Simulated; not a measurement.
# BF2H3S: a reaction over two bond lengths

Aim: map the energy of the system BF₂H + H₂S over two coordinates, and find its wells, ridges and stiffness.

Computed with an electronic-structure code. Level: RKS PBE-D4/def2-SVP.

### Step 1. Reference run: BF2H3S, relaxed

Input file input.yaml:

```yaml
crystal:
  periodic: [false, false, false]
  atoms:
    - { symbol: B, position_ang: [-0.372114, -0.583942, -0.035268] }
    - { symbol: H, position_ang: [1.1016, -0.869116, 0.184378] }
    - { symbol: F, position_ang: [-0.581304, -0.707845, -1.34824] }
    - { symbol: F, position_ang: [-1.031655, -1.309051, 0.867555] }
    - { symbol: H, position_ang: [0.885548, 0.062926, 0.405014] }
    - { symbol: S, position_ang: [-0.154027, 1.516068, 0.600562] }
    - { symbol: H, position_ang: [0.151953, 1.89086, -0.673902] }
basis:
  gaussian: { orbitals: def2-SVP }
hamiltonian:
  xc: pbe
  dispersion: d4
output:
  forces: true
relax:
  f_tol: 0.02
  max_steps: 120
  constraints:
    - { distance: [0, 5] }
    - { distance: [1, 4] }
    - { distance: [0, 1] }
    - { distance: [4, 5] }
  escape_saddle: false
```

On the command line:

```
$ dft run input.yaml --threads 1 --pin off --max-ram 2560MiB --backend cpu --events-out ev --progress --plain --runs-dir out
```

Log:

```text
Warning: RAYON_NUM_THREADS=1 ignored (pool sized by the plan → 1); use --threads N
The last accepted step is kept in <dir> (removed where the run ends without a failure and the disk answers)
Engine: dft, aarch64-unknown-linux-gnu
Functional definition: PBE
  parameter kappa = 0.804
  parameter beta = 0.06672455060314922
  exchange = pbe_x(kappa = kappa, mu = beta*pi^2/3)
  correlation = pbe_c(beta = beta)
829 factors; their error is unknown
mean field evaluation 1: about -16975.1495 eV, gradient 3.4e1 eV
mean field evaluation 2: about -16971.5149 eV, gradient 6.1e1 eV
mean field evaluation 4: about -16976.9775 eV, gradient 1.2e0 eV
mean field evaluation 8: about -16976.9818 eV, gradient 3.6e-2 eV
mean field evaluation 16: about -16976.9366 eV, gradient 6.0e-5 eV
mean field -16976.93664380 eV, -623.8909142786 hartree, gradient 6.0e-5 eV, S^2 0.000000; 0 other end points of the search recorded, 0 dependent functions left out
the calculation of the forces begins
reference -16976.93667112 eV, -623.8909152827 hartree; 21, 21 occupied and 54, 54 virtual orbitals, 829 factors
relax step   1: F+E_penalty+E_count = -16977.05424521 eV  Δ(F+E_penalty+E_count) = +0.000e0 eV  max|allowed force component| = 8.115e-3 eV/Å  Δτ_max = 0.0000 Å  (26 SCF iters, accepted)
  distance B 0 - S 5 held at 2.204968 Å   reaction = +1.3908e0 eV/Å
  distance H 1 - H 4 held at 0.981866 Å   reaction = -2.0422e-2 eV/Å
  distance B 0 - H 1 held at 1.517037 Å   reaction = +5.4977e-1 eV/Å
  distance H 4 - S 5 held at 1.797381 Å   reaction = -3.4659e-1 eV/Å
Total energy: -16977.05427254 eV, -623.8952370550 hartree
Atom 0 at    -0.372114    -0.583942    -0.035268 Å, force     0.674185     1.219917     0.485862 eV/Å
Atom 1 at     1.101600    -0.869116     0.184378 Å, force    -0.526217     0.085287    -0.080952 eV/Å
Atom 2 at    -0.581304    -0.707845    -1.348240 Å, force    -0.003777    -0.001414    -0.007377 eV/Å
Atom 3 at    -1.031655    -1.309051     0.867555 Å, force    -0.006193    -0.008115     0.004970 eV/Å
Atom 4 at     0.885548     0.062926     0.405014 Å, force     0.196108    -0.258044    -0.039193 eV/Å
Atom 5 at    -0.154027     1.516068     0.600562 Å, force    -0.339048    -1.042838    -0.366429 eV/Å
Atom 6 at     0.151953     1.890860    -0.673902 Å, force     0.004942     0.005207     0.003119 eV/Å
Dipole moment:     0.325912     0.051726    -0.118186 e Å
```

It took 1.8 s on 1 thread of Arm Neoverse V1, shared host; peak memory 0.1 GiB.

### Step 2. The grid

The axes are (1) distance B1–S6 (bond that forms): 13 values from 1.701 to 3.201 Å; (2) distance H5–S6 (bond that breaks): 13 values from 1.224 to 3.024 Å.

Relaxed at each point: all other coordinates. Energies count from a guessed transition structure relaxed with its forming and breaking bonds held. Points are written as (first, second).

Below, 3 of the grid's runs; all are launched alike.

### Step 3. The run at (2.332 Å, 1.542 Å)

Input file input.yaml:

```yaml
crystal:
  periodic: [false, false, false]
  atoms:
    - { symbol: B, position_ang: [-0.328788, -0.924116, -0.192649] }
    - { symbol: H, position_ang: [0.841639, -1.148305, -0.386445] }
    - { symbol: F, position_ang: [-1.163354, -0.756002, -1.258404] }
    - { symbol: F, position_ang: [-0.906328, -1.331317, 0.969976] }
    - { symbol: H, position_ang: [1.041777, 1.208708, 1.283383] }
    - { symbol: S, position_ang: [-0.154318, 1.344214, 0.319663] }
    - { symbol: H, position_ang: [0.669372, 1.606719, -0.735425] }
basis:
  gaussian: { orbitals: def2-SVP }
hamiltonian:
  xc: pbe
  dispersion: d4
output:
  forces: true
relax:
  f_tol: 0.02
  max_steps: 50
  escape_saddle: false
  constraints: [{ distance: [0, 5] }, { distance: [4, 5] }]
scf:
  lower_state_search: "off"
```

On the command line:

```
$ dft run input.yaml --threads 1 --pin off --max-ram 2560MiB --backend cpu --events-out ev --progress --plain --runs-dir out
```

Log:

```text
Warning: RAYON_NUM_THREADS=1 ignored (pool sized by the plan → 1); use --threads N
[... 7 set-up lines as earlier in the session ...]
these checks for a lower state are left out or cut short: stability, starts, cluster_reference, orbital_swaps, neighbouring_geometries, increment
829 factors; their error is unknown
mean field evaluation 1: about -16975.1867 eV, gradient 3.7e1 eV
mean field evaluation 2: about -16970.9440 eV, gradient 6.6e1 eV
mean field evaluation 4: about -16977.6465 eV, gradient 1.7e0 eV
mean field evaluation 8: about -16977.6093 eV, gradient 6.1e-2 eV
mean field evaluation 16: about -16977.6093 eV, gradient 4.5e-6 eV
mean field -16977.60933358 eV, -623.9156351723 hartree, gradient 4.5e-6 eV, S^2 0.000000; 0 other end points of the search recorded, 0 dependent functions left out
the calculation of the forces begins
reference -16977.60936245 eV, -623.9156362331 hartree; 21, 21 occupied and 54, 54 virtual orbitals, 829 factors
relax step   1: F+E_penalty+E_count = -16977.71606048 eV  Δ(F+E_penalty+E_count) = +0.000e0 eV  max|allowed force component| = 7.278e-1 eV/Å  Δτ_max = 0.0000 Å  (15 SCF iters, accepted)
  distance B 0 - S 5 held at 2.332000 Å   reaction = -1.6326e-1 eV/Å
  distance H 4 - S 5 held at 1.541999 Å   reaction = +2.8798e0 eV/Å
these checks for a lower state are left out or cut short: stability, starts, cluster_reference, orbital_swaps, neighbouring_geometries, increment
829 factors; their error is unknown
mean field -16977.54323590 eV, -623.9132061272 hartree, gradient 5.5e-7 eV, S^2 0.000000; 0 other end points of the search recorded, 0 dependent functions left out
the calculation of the forces begins
reference -16977.54326533 eV, -623.9132072088 hartree; 21, 21 occupied and 54, 54 virtual orbitals, 829 factors
relax step   2: F+E_penalty+E_count = -16977.64749166 eV  Δ(F+E_penalty+E_count) = +6.857e-2 eV  max|allowed force component| = 6.682e-1 eV/Å  Δτ_max = 0.1219 Å  (24 SCF iters, rejected (line search))
  distance B 0 - S 5 held at 2.332000 Å   reaction = -8.6741e-1 eV/Å
  distance H 4 - S 5 held at 1.541999 Å   reaction = +2.7276e0 eV/Å
these checks for a lower state are left out or cut short: stability, starts, cluster_reference, orbital_swaps, neighbouring_geometries, increment
829 factors; their error is unknown
mean field evaluation 32: about -16977.6221 eV, gradient 6.2e-7 eV
mean field -16977.62205648 eV, -623.9161027301 hartree, gradient 6.2e-7 eV, S^2 0.000000; 0 other end points of the search recorded, 0 dependent functions left out
the calculation of the forces begins
reference -16977.62208553 eV, -623.9161037977 hartree; 21, 21 occupied and 54, 54 virtual orbitals, 829 factors
relax step   3: F+E_penalty+E_count = -16977.72790805 eV  Δ(F+E_penalty+E_count) = -1.185e-2 eV  max|allowed force component| = 4.614e-1 eV/Å  Δτ_max = 0.0460 Å  (18 SCF iters, accepted)
  distance B 0 - S 5 held at 2.332000 Å   reaction = -4.0400e-1 eV/Å
  distance H 4 - S 5 held at 1.541999 Å   reaction = +2.8294e0 eV/Å
these checks for a lower state are left out or cut short: stability, starts, cluster_reference, orbital_swaps, neighbouring_geometries, increment
829 factors; their error is unknown
mean field -16977.61508262 eV, -623.9158464454 hartree, gradient 2.8e-6 eV, S^2 0.000000; 0 other end points of the search recorded, 0 dependent functions left out
the calculation of the forces begins
reference -16977.61511176 eV, -623.9158475164 hartree; 21, 21 occupied and 54, 54 virtual orbitals, 829 factors
relax step   4: F+E_penalty+E_count = -16977.72119755 eV  Δ(F+E_penalty+E_count) = +6.710e-3 eV  max|allowed force component| = 7.397e-1 eV/Å  Δτ_max = 0.0264 Å  (19 SCF iters, rejected (line search))
  distance B 0 - S 5 held at 2.332000 Å   reaction = -3.2656e-1 eV/Å
  distance H 4 - S 5 held at 1.541999 Å   reaction = +2.8318e0 eV/Å
these checks for a lower state are left out or cut short: stability, starts, cluster_reference, orbital_swaps, neighbouring_geometries, increment
829 factors; their error is unknown
mean field -16977.62676756 eV, -623.9162758590 hartree, gradient 1.2e-6 eV, S^2 0.000000; 0 other end points of the search recorded, 0 dependent functions left out
the calculation of the forces begins
reference -16977.62679664 eV, -623.9162769278 hartree; 21, 21 occupied and 54, 54 virtual orbitals, 829 factors
relax step   5: F+E_penalty+E_count = -16977.73287145 eV  Δ(F+E_penalty+E_count) = -4.963e-3 eV  max|allowed force component| = 1.880e-2 eV/Å  Δτ_max = 0.0123 Å  (19 SCF iters, accepted)
  distance B 0 - S 5 held at 2.332000 Å   reaction = -3.4186e-1 eV/Å
  distance H 4 - S 5 held at 1.541999 Å   reaction = +2.8446e0 eV/Å
Total energy: -16977.73290054 eV, -623.9201761740 hartree
Atom 0 at    -0.347591    -0.915232    -0.188797 Å, force    -0.011198    -0.337592    -0.075971 eV/Å
Atom 1 at     0.832829    -1.153372    -0.384256 Å, force     0.015116    -0.006197    -0.002320 eV/Å
Atom 2 at    -1.167115    -0.791724    -1.260195 Å, force    -0.016430    -0.003900     0.016603 eV/Å
Atom 3 at    -0.914872    -1.356624     0.956788 Å, force    -0.016968     0.009647    -0.015570 eV/Å
Atom 4 at     1.057608     1.229309     1.281287 Å, force    -2.214737     0.227654    -1.770194 eV/Å
Atom 5 at    -0.142969     1.351074     0.321313 Å, force     2.243159     0.103413     1.847441 eV/Å
Atom 6 at     0.682110     1.636471    -0.726041 Å, force     0.001058     0.006975     0.000011 eV/Å
Dipole moment:     0.491981     0.602873     0.090494 e Å
Checks for a lower state left out: stability, starts, cluster_reference, orbital_swaps, neighbouring_geometries, increment
```

Wall time 6.8 s (1 thread of Arm Neoverse V1, shared host); peak memory 0.12 GiB.

Relaxation path: (the energy doesn't fall at every step)

```csv
step,energy from step 1 (eV),largest force component (eV/Å)
1,0.0000,0.7278
2,0.0686,0.6682
3,-0.0118,0.4614
4,-0.0051,0.7397
5,-0.0168,0.0188
```

Close pairs (by a distance rule), those that changed most:

```csv
bond,before (Å),after (Å),change (Å)
B1–H2,1.207,1.220,+0.013
B1–F3,1.364,1.355,-0.010
B1–F4,1.361,1.352,-0.008
S6–H7,1.364,1.364,-0.001
H5–S6,1.542,1.542,+0.000
```

On the map this point reads −65 kJ/mol.

### Step 4. Grid point (1.861 Å, 3.024 Å)

Input file input.yaml:

```yaml
crystal:
  periodic: [false, false, false]
  atoms:
    - { symbol: B, position_ang: [-1.74133, -0.571295, -0.325403] }
    - { symbol: H, position_ang: [3.360567, 0.9014, 0.99818] }
    - { symbol: F, position_ang: [-2.230819, -0.15908, -1.490481] }
    - { symbol: F, position_ang: [-2.429729, -1.322977, 0.523766] }
    - { symbol: H, position_ang: [2.785512, 0.610037, 1.07616] }
    - { symbol: S, position_ang: [-0.013237, -0.089162, 0.169129] }
    - { symbol: H, position_ang: [0.269041, 0.630976, -0.951251] }
basis:
  gaussian: { orbitals: def2-SVP }
hamiltonian:
  xc: pbe
  dispersion: d4
output:
  forces: true
relax:
  f_tol: 0.02
  max_steps: 50
  escape_saddle: false
  constraints: [{ distance: [0, 5] }, { distance: [4, 5] }]
scf:
  lower_state_search: "off"
```

On the command line:

```
$ dft run input.yaml --threads 1 --pin off --max-ram 2560MiB --backend cpu --events-out ev --progress --plain --runs-dir out
```

Log:

```text
Warning: RAYON_NUM_THREADS=1 ignored (pool sized by the plan → 1); use --threads N
[... 7 set-up lines as earlier in the session ...]
these checks for a lower state are left out or cut short: stability, starts, cluster_reference, orbital_swaps, neighbouring_geometries, increment
829 factors; their error is unknown
mean field evaluation 1: about -16975.9679 eV, gradient 3.5e1 eV
mean field evaluation 2: about -16972.8621 eV, gradient 5.9e1 eV
mean field evaluation 4: about -16978.0293 eV, gradient 1.2e0 eV
mean field evaluation 8: about -16978.0325 eV, gradient 5.2e-2 eV
mean field evaluation 16: about -16977.9894 eV, gradient 4.6e-6 eV
mean field -16977.98942572 eV, -623.9296033006 hartree, gradient 4.5e-6 eV, S^2 0.000000; 0 other end points of the search recorded, 0 dependent functions left out
the calculation of the forces begins
reference -16977.98945831 eV, -623.9296044983 hartree; 21, 21 occupied and 54, 54 virtual orbitals, 829 factors
relax step   1: F+E_penalty+E_count = -16978.08592005 eV  Δ(F+E_penalty+E_count) = +0.000e0 eV  max|allowed force component| = 5.315e0 eV/Å  Δτ_max = 0.0000 Å  (14 SCF iters, accepted)
  distance B 0 - S 5 held at 1.861000 Å   reaction = +2.9186e0 eV/Å
  distance H 4 - S 5 held at 3.024001 Å   reaction = +3.7743e0 eV/Å
these checks for a lower state are left out or cut short: stability, starts, cluster_reference, orbital_swaps, neighbouring_geometries, increment
829 factors; their error is unknown
mean field -16978.31333633 eV, -623.9415067961 hartree, gradient 2.6e-6 eV, S^2 0.000000; 0 other end points of the search recorded, 0 dependent functions left out
the calculation of the forces begins
reference -16978.31336884 eV, -623.9415079906 hartree; 21, 21 occupied and 54, 54 virtual orbitals, 829 factors
relax step   2: F+E_penalty+E_count = -16978.40941547 eV  Δ(F+E_penalty+E_count) = -3.235e-1 eV  max|allowed force component| = 6.316e-1 eV/Å  Δτ_max = 0.0925 Å  (18 SCF iters, accepted)
  distance B 0 - S 5 held at 1.861000 Å   reaction = +1.2648e0 eV/Å
  distance H 4 - S 5 held at 3.024001 Å   reaction = +5.3395e-1 eV/Å
these checks for a lower state are left out or cut short: stability, starts, cluster_reference, orbital_swaps, neighbouring_geometries, increment
829 factors; their error is unknown
mean field -16978.32401017 eV, -623.9418990525 hartree, gradient 2.4e-6 eV, S^2 0.000000; 0 other end points of the search recorded, 0 dependent functions left out
the calculation of the forces begins
reference -16978.32404271 eV, -623.9419002484 hartree; 21, 21 occupied and 54, 54 virtual orbitals, 829 factors
relax step   3: F+E_penalty+E_count = -16978.41997709 eV  Δ(F+E_penalty+E_count) = -1.056e-2 eV  max|allowed force component| = 1.205e-1 eV/Å  Δτ_max = 0.0218 Å  (19 SCF iters, accepted)
  distance B 0 - S 5 held at 1.861000 Å   reaction = +9.6628e-1 eV/Å
  distance H 4 - S 5 held at 3.024001 Å   reaction = +7.1561e-2 eV/Å
these checks for a lower state are left out or cut short: stability, starts, cluster_reference, orbital_swaps, neighbouring_geometries, increment
829 factors; their error is unknown
mean field evaluation 32: about -16978.3647 eV, gradient 1.2e0 eV
mean field -16978.32551879 eV, -623.9419544932 hartree, gradient 2.2e-6 eV, S^2 0.000000; 0 other end points of the search recorded, 0 dependent functions left out
the calculation of the forces begins
reference -16978.32555136 eV, -623.9419556900 hartree; 21, 21 occupied and 54, 54 virtual orbitals, 829 factors
relax step   4: F+E_penalty+E_count = -16978.42140317 eV  Δ(F+E_penalty+E_count) = -1.426e-3 eV  max|allowed force component| = 1.755e-1 eV/Å  Δτ_max = 0.0114 Å  (19 SCF iters, accepted)
  distance B 0 - S 5 held at 1.861000 Å   reaction = +8.4615e-1 eV/Å
  distance H 4 - S 5 held at 3.024001 Å   reaction = -2.2620e-2 eV/Å
these checks for a lower state are left out or cut short: stability, starts, cluster_reference, orbital_swaps, neighbouring_geometries, increment
829 factors; their error is unknown
mean field -16978.32600946 eV, -623.9419725248 hartree, gradient 2.4e-6 eV, S^2 0.000000; 0 other end points of the search recorded, 0 dependent functions left out
the calculation of the forces begins
reference -16978.32604201 eV, -623.9419737212 hartree; 21, 21 occupied and 54, 54 virtual orbitals, 829 factors
relax step   5: F+E_penalty+E_count = -16978.42190458 eV  Δ(F+E_penalty+E_count) = -5.014e-4 eV  max|allowed force component| = 6.458e-3 eV/Å  Δτ_max = 0.0042 Å  (19 SCF iters, accepted)
  distance B 0 - S 5 held at 1.861000 Å   reaction = +8.7743e-1 eV/Å
  distance H 4 - S 5 held at 3.024001 Å   reaction = -3.3660e-3 eV/Å
Total energy: -16978.42193713 eV, -623.9454978020 hartree
Atom 0 at    -1.739121    -0.568577    -0.327948 Å, force     0.814398     0.224932     0.232617 eV/Å
Atom 1 at     3.473973     0.937441     1.022219 Å, force    -0.000040    -0.000376     0.000623 eV/Å
Atom 2 at    -2.266699    -0.175357    -1.483144 Å, force     0.003410    -0.002087     0.006458 eV/Å
Atom 3 at    -2.464882    -1.319903     0.489887 Å, force    -0.000515     0.000994    -0.001469 eV/Å
Atom 4 at     2.784569     0.603645     1.091536 Å, force     0.002375     0.000774     0.000387 eV/Å
Atom 5 at    -0.010715    -0.093685     0.172462 Å, force    -0.819613    -0.227910    -0.232571 eV/Å
Atom 6 at     0.222880     0.616336    -0.964912 Å, force    -0.000015     0.003673    -0.006045 eV/Å
Dipole moment:     0.125284     0.131465    -0.144632 e Å
Checks for a lower state left out: stability, starts, cluster_reference, orbital_swaps, neighbouring_geometries, increment
```

Wall time 6.7 s (1 thread of Arm Neoverse V1, shared host); peak memory 0.12 GiB.

That is −132 kJ/mol from the zero.

(Part 1 of 2 ends here.)
